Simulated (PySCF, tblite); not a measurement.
**C₂H₁₀Ge₃: geometry, infrared bands and NMR shifts**

Aim: predict the infrared bands and NMR shifts of C₂H₁₀Ge₃ (`C=[CH][GeH2][GeH2][GeH3]`).

The runs use tblite 0.8.0 and PySCF 2.14.0, with density-fitted response routines of our own; the level of theory stands in each step. All values are computed, except where a source is named. Atoms are numbered from 0 throughout.

## 1. The molecule as given

15 atoms, charge 0, multiplicity 1; geometry from: force field or distance geometry start.

Bonds of the start (Å): C0–C1 1.33, C1–Ge2 1.94, Ge2–Ge3 2.38, Ge3–Ge4 2.39, C0–H5 1.07, C0–H6 1.09, C1–H7 1.07, Ge2–H8 1.55, Ge2–H9 1.56, Ge3–H10 1.56, Ge3–H11 1.54, Ge4–H12 1.54, Ge4–H13 1.54, Ge4–H14 1.56.

## 2. Optimising the geometry with GFN2-xTB

What the job is given:

```
{"job": {"kind": "relax", "xc": "GFN2-xTB", "basis": "xTB"}, "charge": 0, "multiplicity": 1}
C     -1.297600     1.789300    -0.412900
C     -1.938700     0.627500    -0.539400
Ge    -1.380900    -0.899800     0.520300
Ge     0.830300    -1.537100    -0.103500
Ge     2.338100     0.265000     0.325700
H     -0.482700     1.910800     0.275700
H     -1.624400     2.645500    -1.009600
H     -2.763000     0.526900    -1.210300
H     -1.425000    -0.532200     2.023300
H     -2.359900    -2.078500     0.248400
H      1.254600    -2.773800     0.748200
H      0.862200    -1.915500    -1.598500
H      3.787900    -0.200400     0.064900
H      2.200600     0.725100     1.789000
H      1.994100     1.455000    -0.625300
```

Started as:

```
> OMP_NUM_THREADS=1 python probes_run.py task.json out
```

One launch serves the whole session: the jobs run in the order shown.

**Question.** This job is followed by: GFN2-xTB harmonic vibrations, gas phase; GIAO PBE0/pcSseg-1 NMR shielding, non-relativistic, gas phase. Predict these results of the whole session: strongest single infrared mode (GFN2-xTB); zero-point energy (GFN2-xTB); 13C shifts against TMS (PBE0/pcSseg-1); 1H shifts against TMS (PBE0/pcSseg-1, means over atoms taken as alike); 73Ge shifts against GeMe4 (PBE0/pcSseg-1).

As calculated:

| quantity | value |
| --- | --- |
| strongest single infrared mode (GFN2-xTB) | 577 cm⁻¹, 943 km/mol |
| zero-point energy (GFN2-xTB) | 57.3 kcal/mol |
| 13C shifts against TMS (PBE0/pcSseg-1) | 143.1, 141.2 ppm |
| 1H shifts against TMS (PBE0/pcSseg-1, means over atoms taken as alike) | 6.68, 6.48, 6.08, 4.32, 3.48, 3.38 ppm |
| 73Ge shifts against GeMe4 (PBE0/pcSseg-1) | -221, -341, -390 ppm |

What this shows: Relaxing lowered the energy by 0.271 eV in 151 steps; the close pair that moved most is Ge4–H14, from 1.562 to 1.503 Å. No mode is imaginary among the 39: a minimum at this level. The strongest single mode, at 577 cm⁻¹, is spread over several atoms, H11, H10, H8 among them. GFN2-xTB is a fitted tight-binding method: band positions and strengths are rough. Its intensities can rank the bands wrongly. The most deshielded carbon is C0 (terminal =CH2 carbon), at 143.1 ppm: an sp2 carbon of a C=C bond. H7 (hydrogen on an alkene CH) lies farthest downfield among hydrogen, at 6.68 ppm; attached to an sp2 carbon and in the plane of the double bond. At PBE0/pcSseg-1: Shielding is most anisotropic at Ge2 (span 258 ppm, paramagnetic term -1202 ppm). Spin-orbit coupling is left out, which matters for shieldings and couplings at and beside the heavy atoms.

Wall times with 15 atoms in the input: PBE0/pcSseg-1 NMR shielding in PySCF, 32 s on one thread of Arm Neoverse V2. Time covers all that its run computed. The hosts were shared with other jobs.
